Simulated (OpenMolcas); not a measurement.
# SnCl2 (SMILES [Cl][Sn][Cl]), step by step

We compute a series of 11 runs (UHF/ANO-RCC-VDZP, CASSCF(8,7)/ANO-RCC-VDZP, MC-PDFT[trevPBE](8,7)/ANO-RCC-VDZP, CASPT2[IPEA 0](8,7)/ANO-RCC-VDZP, RASSCF(8,11)/ANO-RCC-VDZP, CASPT2[IPEA 0.1](8,7)/ANO-RCC-VDZP, CASPT2(8,7)/ANO-RCC-VDZP, MC-PDFT[ftPBE](8,7)/ANO-RCC-VDZP) of Cl2Sn. 

The results are computed with OpenMolcas 26.06.

1 further run of the same task is left out (it didn't finish).

## 1. The molecule

The species is SnCl2 (3 atoms), meant as a singlet with charge 0. SMILES: `[Cl][Sn][Cl]`. Geometry: relaxed at PBE0-D4/def2-TZVP.

Bond lengths: Cl1–Sn2 2.363 Å, Sn2–Cl3 2.363 Å. Angles: Cl1–Sn2–Cl3 98.4°.

## 2. A single-point energy at UHF/ANO-RCC-VDZP (DKH2, RICD fitting, scramble 0.25) (run 1)

File step1.inp:

```
&GATEWAY
 XBAS
 Cl.ANO-RCC-VDZP
 Sn.ANO-RCC-VDZP
 End of Basis
 ZMAT
 Cl1
 Sn2 1 2.362646
 Cl3 2 2.362674 1 98.36668
 End of ZMAT
 RICD

&SEWARD
 RELATIVISTIC=R02E00

&SCF
 UHF
 SCRAMBLE=0.25
 PRORBITALS=0
```

The run is started by

```bash
export MOLCAS_MEM=1860
pymolcas step1.inp > step1.log
```

The log of the run (excerpt; [...] marks lines left out):

```text
--- Start Module: gateway ---
[...]
--- Stop Module: gateway /rc=_RC_ALL_IS_WELL_ ---
[...]
--- Start Module: seward ---
[...]
      Basis functions           79
--- Stop Module: seward /rc=_RC_ALL_IS_WELL_ ---
[...]
--- Start Module: scf ---
[...]
       Convergence after  16 Iterations
[...]
::    Total SCF energy                              -7094.4245918634
[...]
      Total spin, S                                     0.0000000007
[...]
      Total electronic charge=   84.000000
      Total            charge=   -0.000000
[...]
      Dipole Moment (debye):
      Origin of the operator (angstrom)=    0.4306    0.0000    1.9908
                   X= -2.9498E+00               Y= -4.2685E-06               Z=  2.5474E+00           Total=  3.8975E+00
      Quadrupole Moment (debye*angstrom):
[...]
--- Stop Module: scf /rc=_RC_ALL_IS_WELL_ ---
[...]
```

Run time: 13 s. Hardware: 1 thread of Arm Neoverse V2, shared host; peak memory 0.37 GiB.

## 3. The vertical excitations at CASSCF(8,7)/ANO-RCC-VDZP (DKH2, RICD fitting, 3 states averaged) (run 2)

File step2.input:

```
* Cl2Sn CASSCF
&GATEWAY
XBAS
Cl.ANO-RCC-VDZP
Sn.ANO-RCC-VDZP
End of Basis
ZMAT
Cl1
Sn2 1 2.362646
Cl3 2 2.362674 1 98.36668
End of ZMAT
RICD
&SEWARD
Relativistic
R02E00
&RASSCF
FileOrb
$CurrDir/step1.UnaOrb
Spin
1
Nactel
8 0 0
Inactive
38
Ras2
7
CIRoot
3 3 1
OrbListing
NoCore
```

The run is started by

```bash
export MOLCAS_MEM=1860
pymolcas step2.input > step2.log
```

The log of the run (excerpt; [...] marks lines left out):

```text
--- Start Module: gateway ---
[...]
--- Stop Module: gateway /rc=_RC_ALL_IS_WELL_ ---
[...]
--- Start Module: seward ---
[...]
      Basis functions           79
--- Stop Module: seward /rc=_RC_ALL_IS_WELL_ ---
[...]
--- Start Module: rasscf ---
[...]
      Number of active orbitals                  7
[...]
      Spin quantum number                      0.0
[...]
      Active orbitals                            7
[...]
      Number of CSFs                           490
[...]
      Number of root(s) required                 3
[...]
      Convergence after 46 iterations
[...]
      printout of CI-coefficients larger than  0.05 for root  1
      energy=   -7094.444675
      conf/sym  1111111     Coeff  Weight
             1  2222000  -0.97230 0.94536
             4  222u0d0   0.12439 0.01547
             6  2220020   0.06823 0.00466
            10  2220002   0.06233 0.00388
            28  22ud002  -0.05603 0.00314
            32  2u2d200  -0.05144 0.00265
[...]
      Natural orbitals and occupation numbers for root  1
      sym 1:   1.996703   1.982713   1.989435   1.957821   0.022094   0.026009   0.025226
      Natural orbitals and occupation numbers for root  2
      sym 1:   1.992773   1.954503   1.970910   1.008840   0.029990   0.042984   1.000000
      Natural orbitals and occupation numbers for root  3
      sym 1:   1.004557   1.988504   1.995072   1.962492   0.022635   0.026741   1.000000
      ************************************************************************************************************************
      *                                                    Final results                                                     *
[...]
::    RASSCF root number  1 Total energy:  -7094.44467465
::    RASSCF root number  2 Total energy:  -7094.30851940
::    RASSCF root number  3 Total energy:  -7094.27145034
[...]
      Total electronic charge=   84.000000
      Total            charge=   -0.000000
[...]
      Dipole Moment (debye):
      Origin of the operator (angstrom)=    0.4306    0.0000    1.9908
                   X=  3.0437E+00               Y=  1.0611E-04               Z=  3.5619E+00           Total=  4.6852E+00
      Quadrupole Moment (debye*angstrom):
[...]
--- Stop Module: rasscf /rc=_RC_ALL_IS_WELL_ ---
[...]
```

Run time: 21 s. Hardware: 1 thread of Arm Neoverse V2, shared host; peak memory 0.37 GiB.

The roots found:

```csv
excited state,energy (eV)
1,3.705
2,4.714
```

Runs 3 to 8 aren't shown in full; the table further down has their settings and results.

## 4. A calculation of the kind “spin-orbit” at CASPT2(8,7)/ANO-RCC-VDZP (DKH2, RICD fitting, ipea shift 0.25 Eh, pt2 variant MS, 3 states averaged, second multiplicity 3) (run 9)

File step9.inp:

```
&GATEWAY
  XBAS
  Cl.ANO-RCC-VDZP
  Sn.ANO-RCC-VDZP
  End of Basis
  ZMAT
  Cl1
  Sn2 1 2.362646
  Cl3 2 2.362674 1 98.36668
  End of ZMAT
  RICD
  AMFI
  ANGMOM=0.0 0.0 0.0

&SEWARD
  RELATIVISTIC=R02E00

&RASSCF
  FILEORB=$CurrDir/step2.RasOrb
  SPIN=1
  NACTEL=8 0 0
  INACTIVE=38
  RAS2=7
  CIROOT=3 3 1
  ORBLISTING=NoCore

&CASPT2
  MULTISTATE=all
  IMAGINARY=0.2
>>> COPY $Project.JobMix JOB001

&RASSCF
  FILEORB=$CurrDir/step2.RasOrb
  SPIN=3
  NACTEL=8 0 0
  INACTIVE=38
  RAS2=7
  ORBLISTING=NoCore

&CASPT2
  IMAGINARY=0.2
>>> COPY $Project.JobMix JOB002

&RASSI
  NROFJOBIPHS=2 all
  SPINORBIT
  EJOB
  SOCOUPLING=10
```

The run is started by

```bash
export MOLCAS_MEM=1860
pymolcas step9.inp > step9.log
```

The log of the run:

```text
--- Start Module: gateway ---

                                              &GATEWAY

                       available to each process: 1.9 GB of memory, 1 thread

++    Symmetry information:
      ---------------------

                    Character Table for C1

                             E
                    a        1  x, y, xy, Rz, z, xz, Ry, yz, Rx, I
--

++    Basis set information:
      ----------------------

      Basis set label: CL.ANO-RCC...4S3P1D.

      Electronic valence basis set:
      ------------------
      Associated Effective Charge  17.000000 au
      Associated Actual Charge     17.000000 au
      Nuclear Model: Point charge

      Shell  nPrim  nBasis  Cartesian Spherical Contaminant
         s      17       4        X
         p      12       3        X
         d       5       1                 X

      Basis set label: SN.ANO-RCC...6S5P3D1F.

      Electronic valence basis set:
      ------------------
      Associated Effective Charge  50.000000 au
      Associated Actual Charge     50.000000 au
      Nuclear Model: Point charge

      Shell  nPrim  nBasis  Cartesian Spherical Contaminant
         s      22       6        X
         p      19       5        X
         d      13       3                 X
         f       5       1                 X

      Basis set label: CL.ANO-RCC...4S3P1D.

      Electronic valence basis set:
      ------------------
      Associated Effective Charge  17.000000 au
      Associated Actual Charge     17.000000 au
      Nuclear Model: Point charge

      Shell  nPrim  nBasis  Cartesian Spherical Contaminant
         s      17       4        X
         p      12       3        X
         d       5       1                 X
--

++    Molecular structure info:
      -------------------------

                    ************************************************
                    **** Cartesian Coordinates / bohr, angstrom ****
                    ************************************************

     Center  Label                x              y              z                     x              y              z
        1      CL1              0.000000       0.000000       0.000000              0.000000       0.000000       0.000000
        2      SN2              0.000000       0.000000       4.464754              0.000000       0.000000       2.362646
        3      CL3              4.417288       0.000000       5.114418              2.337528       0.000000       2.706433

                    ***************************************
                    *    InterNuclear Distances / bohr    *
                    ***************************************

               1 CL1           2 SN2           3 CL3
    1 CL1      0.000000
    2 SN2      4.464754        0.000000
    3 CL3      6.757936        4.464807        0.000000

                    *******************************************
                    *    InterNuclear Distances / angstrom    *
                    *******************************************

               1 CL1           2 SN2           3 CL3
    1 CL1      0.000000
    2 SN2      2.362646        0.000000
    3 CL3      3.576146        2.362674        0.000000
--

            Nuclear Potential Energy            423.52234835 au

--- Stop Module: gateway /rc=_RC_ALL_IS_WELL_ ---
--- Module gateway spent 5 seconds ---

--- Start Module: seward ---

                                              &SEWARD

                       available to each process: 1.9 GB of memory, 1 thread

               SEWARD will generate:
                  Multipole Moment integrals up to order  2
                  Kinetic Energy integrals
                  Nuclear Attraction integrals (point charge)
                  One-Electron Hamiltonian integrals
                  Velocity integrals
                  Relativistic Douglas-Kroll-Hess integrals:
                    - Parametrization         : EXP
                    - DKH order of Hamiltonian: 2
                    - DKH order of Properties : 0
                         - multipole moment operators
                         - electric potential operators
                         - contact operators
                  Orbital angular momentum around (  0.0000   0.0000   0.0000 )
                  Velocity quadrupole around (  0.8137   0.0000   3.7620 )
                  Atomic mean-field integrals
                  RI decomposed two-electron repulsion integrals stored Cholesky style
                   - acCD auxiliary basis
                   - CD Threshold:   1.00E-04

                   Integrals are discarded if absolute value <: 1.00E-14
                   Integral cutoff threshold is set to       <: 1.00E-16

            Nuclear Potential Energy            423.52234835 au

      Basis set specifications :
      Symmetry species         a
      Basis functions           79

--- Stop Module: seward /rc=_RC_ALL_IS_WELL_ ---
--- Module seward spent 2 seconds ---

--- Start Module: rasscf ---

                                              &RASSCF

                       available to each process: 1.9 GB of memory, 1 thread

      Header of the ONEINT file:
      --------------------------

      OrdInt status: non-squared

[... 8 lines left out ...]
      Nuclear repulsion energy =  423.52234835
[... 68 lines left out ...]
                                         RASSCF iterations: Energy and convergence statistics
[... 18 lines left out ...]
      Note: transformation to natural orbitals
[... 3 lines left out ...]
      energy=   -7094.444675
[... 9 lines left out ...]
      printout of CI-coefficients larger than  0.05 for root  2
[... 1 line left out ...]
      conf/sym  1111111     Coeff  Weight
[... 7 lines left out ...]
      energy=   -7094.271451
[... 8 lines left out ...]
      Natural orbitals and occupation numbers for root  1
[... 5 lines left out ...]
      Natural orbitals and occupation numbers for root  3
[... 6 lines left out ...]
++    Final optimization conditions:
[... 13 lines left out ...]
      Final state energy(ies):
[... 3 lines left out ...]
::    RASSCF root number  2 Total energy:  -7094.30851858
[... 45 lines left out ...]
      Von Neumann Entropy (Root   1) =  0.28535
[... 110 lines left out ...]
      Von Neumann Entropy (Root   2) =  1.26643
[... 110 lines left out ...]
      Von Neumann Entropy (Root   3) =  1.19401
[... 111 lines left out ...]
      Natural orbitals for root   1 are written to the RASORB.1 file
[... 1 line left out ...]
      Natural orbitals for root   3 are written to the RASORB.3 file
[... 1 line left out ...]
      Spin density orbitals for root   2 are written to the SPDORB.2 file
[... 54 lines left out ...]
      Imaginary shift                            0.20
[... 43 lines left out ...]
  FINAL CASPT2 RESULT:
[... 5 lines left out ...]
      Total energy:           -7095.1016070697
[... 29 lines left out ...]
 Compute H0 matrices for state    2
[... 27 lines left out ...]
      Reference energy:       -7094.3085185816
[... 5 lines left out ...]
      Reference weight:           0.82906
[... 53 lines left out ...]
  FINAL CASPT2 RESULT:
[... 5 lines left out ...]
      Total energy:           -7094.9252848584
[... 24 lines left out ...]
::    CASPT2 Root  1     Total energy:  -7095.10160707
[... 1 line left out ...]
::    CASPT2 Root  3     Total energy:  -7094.92528486
[... 17 lines left out ...]
::    MS-CASPT2 Root  2     Total energy:  -7094.96302713
[... 21 lines left out ...]
        Conf  SGUGA info        Occupation    Coefficient         Weight
[... 27 lines left out ...]
        Conf  SGUGA info        Occupation    Coefficient         Weight
[... 102 lines left out ...]
                                         RASSCF iterations: Energy and convergence statistics
[... 18 lines left out ...]
      Note: transformation to natural orbitals
[... 3 lines left out ...]
      energy=   -7094.362853
[... 7 lines left out ...]
      Natural orbitals and occupation numbers for root  1
[... 6 lines left out ...]
++    Final optimization conditions:
[... 13 lines left out ...]
      Final state energy(ies):
[... 47 lines left out ...]
      Von Neumann Entropy (Root   1) =  1.18762
[... 131 lines left out ...]
      Natural orbitals for root   1 are written to the RASORB.1 file
[... 50 lines left out ...]
      Imaginary shift                            0.20
[... 43 lines left out ...]
  FINAL CASPT2 RESULT:
[... 5 lines left out ...]
      Total energy:           -7094.9965538689
[... 24 lines left out ...]
::    CASPT2 Root  1     Total energy:  -7094.99655387
[... 120 lines left out ...]
::    RASSI State    1     Total energy:   -7095.10160706971510
[... 1 line left out ...]
::    RASSI State    3     Total energy:   -7094.92526194620223
[... 17 lines left out ...]
++ Dipole transition strengths (spin-free states):
[... 30 lines left out ...]
     All dipole oscillator differences above the tolerance of   1.00000000E-01  will be printed
[... 3 lines left out ...]
 The tolerance is defined as ABS(1-O_l/O_v)
 O_l : dipole oscillator strength in length gauge
 O_p : dipole oscillator strength in velocity gauge
 --------------------------------------------------

  Problematic transitions have been found

      From   To       Difference (%) Osc. st. (len.) Osc. st. (vel.)
     ---------------------------------------------------------------
         1    2            46.848888  5.05829314E-02  9.51681518E-02
         1    3            34.656545  5.39102968E-03  8.25029782E-03
         2    3            11.591552  4.82174768E-03  4.32088952E-03
     ---------------------------------------------------------------

 Number of problematic transitions =                     3

--

 Electric-dipole - electric-octupole not included
 Electric-dipole - magnetic-quadrupole not included

      ****************************************************************************************************
      *                                         Spin-orbit section                                       *
      ****************************************************************************************************

 Complex SO-Hamiltonian matrix elements over
 spin components of spin-free eigenstates (SFS):
 (In cm-1. Print threshold:     10.000 cm-1)
 ----------------------------------------------------------------------

  I1  S1  MS1    I2  S2  MS2    Real part    Imag part      Absolute
     4  1.0 -1.0    1  0.0  0.0        -0.003       399.454       399.454
     4  1.0 -1.0    3  0.0  0.0       150.036         0.002       150.036
     5  1.0  0.0    1  0.0  0.0        -0.000       702.512       702.512
     6  1.0  1.0    1  0.0  0.0        -0.003      -399.454       399.454
     6  1.0  1.0    3  0.0  0.0       150.036        -0.002       150.036
 ----------------------------------------------------------------------

       Total energies including SO-coupling:
::    SO-RASSI State    1     Total energy:   -7095.10176741755731
::    SO-RASSI State    2     Total energy:   -7094.99656706781752
::    SO-RASSI State    3     Total energy:   -7094.99655386889026
::    SO-RASSI State    4     Total energy:   -7094.99639352104805
::    SO-RASSI State    5     Total energy:   -7094.96302703533001
::    SO-RASSI State    6     Total energy:   -7094.92524883839269

   Eigenvalues of complex Hamiltonian:
   -----------------------------------
  (Shifted by EMIN (a.u.) =      -7095.1016070697)

 SO State       Relative EMIN(au)   Rel lowest level(eV)    D:o, cm**(-1)

     1            -0.0001603478        0.0000000000              0.0000
     2             0.1050400019        2.8626473500          23088.8080
     3             0.1050532008        2.8630065111          23091.7048
     4             0.1052135487        2.8673697982          23126.8971
     5             0.1385800344        3.7753181287          30449.9942
     6             0.1763582313        4.8033152373          38741.3501

 Weights of the five most important spin-orbit-free states for each spin-orbit state.

 SO State  Total energy (au)           Spin-free states, spin, and weights
 -------------------------------------------------------------------------------------------------------
    1        -0.000160       1 0.0  0.9985    4 1.0  0.0015    3 0.0  0.0000    2 0.0  0.0000
    2         0.105040       4 1.0  0.9998    3 0.0  0.0002    2 0.0  0.0000    1 0.0  0.0000
    3         0.105053       4 1.0  1.0000    2 0.0  0.0000    3 0.0  0.0000    1 0.0  0.0000
    4         0.105214       4 1.0  0.9985    1 0.0  0.0015    2 0.0  0.0000    3 0.0  0.0000
    5         0.138580       2 0.0  1.0000    4 1.0  0.0000    3 0.0  0.0000    1 0.0  0.0000
    6         0.176358       3 0.0  0.9998    4 1.0  0.0002    2 0.0  0.0000    1 0.0  0.0000
 -------------------------------------------------------------------------------------------------------

      ****************************************************************************************************
      *                                    Special properties section                                    *
      ****************************************************************************************************

++ Dipole transition strengths (SO states):
   ----------------------------------------
        for osc. strength at least   1.00000000E-05

      From   To        Osc. strength     Einstein coefficients Ax, Ay, Az (sec-1)    Total A (sec-1)
     -----------------------------------------------------------------------------------------------
         1    5       5.05655290E-02  4.14279437E-02  3.12731199E+07  7.67677898E-04  3.12731200E+07
         1    6       5.38639172E-03  2.25742982E-01  5.39249367E+06  1.11269220E-02  5.39249390E+06
         2    6       4.73189395E-05  7.41154241E+03  3.05378664E-09  3.21439437E+02  7.73298185E+03
         4    5       1.85333355E-05  1.33529376E-06  6.62957066E+02  3.56617461E-08  6.62957068E+02
         5    6       4.82093487E-03  2.04215221E+05  6.57028915E-05  1.68521257E+04  2.21067347E+05
     -----------------------------------------------------------------------------------------------
--

++ Velocity transition strengths (SO states):
   ------------------------------------------
        for osc. strength at least   1.00000000E-05

      From   To        Osc. strength     Einstein coefficients Ax, Ay, Az (sec-1)    Total A (sec-1)
     -----------------------------------------------------------------------------------------------
         1    5       9.49158513E-02  1.98599437E-02  5.87023386E+07  2.30295225E-03  5.87023387E+07
         1    6       8.22715280E-03  1.20435282E-01  8.23647312E+06  1.09617806E-02  8.23647325E+06
         4    5       6.01481976E-04  7.85757244E-06  2.15156482E+04  6.15627004E-07  2.15156483E+04
         4    6       3.11092106E-05  6.98021731E-05  5.05923392E+03  8.46163038E-06  5.05923400E+03
         5    6       4.31859512E-03  7.53923234E+04  6.38026277E-05  1.22639883E+05  1.98032206E+05
     -----------------------------------------------------------------------------------------------
--

++ Length and velocity gauge comparison (SO states):

 --------------------------------------------------
 A comparison between the dipole oscillator strengths in
 length and velocity gauge will be performed

     All dipole oscillator differences above the tolerance of   1.00000000E-01  will be printed

 Due to basis set deficiency these oscillator may be problematic

 The tolerance is defined as ABS(1-O_l/O_v)
 O_l : dipole oscillator strength in length gauge
 O_p : dipole oscillator strength in velocity gauge
 --------------------------------------------------

  Problematic transitions have been found

      From   To       Difference (%) Osc. st. (len.) Osc. st. (vel.)
     ---------------------------------------------------------------
         1    5            46.725939  5.05655290E-02  9.49158513E-02
         1    6            34.529091  5.38639172E-03  8.22715280E-03
         2    6      ---------------  4.73189395E-05 below threshold
         4    5            96.918721  1.85333355E-05  6.01481976E-04
         4    6      --------------- below threshold  3.11092106E-05
         5    6            11.632018  4.82093487E-03  4.31859512E-03
     ---------------------------------------------------------------

 Number of problematic transitions =                     6

--

 Electric-dipole - electric-octupole not included
--- Stop Module: rassi /rc=_RC_ALL_IS_WELL_ ---

.##################.
.# Happy landing! #.
.##################.

    Timing: Wall=23.33 User=21.72 System=1.60
```

It took 24 s on 1 thread of Arm Neoverse V2, shared host; peak memory 0.37 GiB.

The roots found:

```csv
excited state,energy (eV),strength,label
1,2.859,0.0000,triplet
2,3.771,0.0506,singlet
3,4.799,0.0054,singlet
```

Run 10 isn't shown in full; the table further down has it.

(Continued in part 2 of 2.)
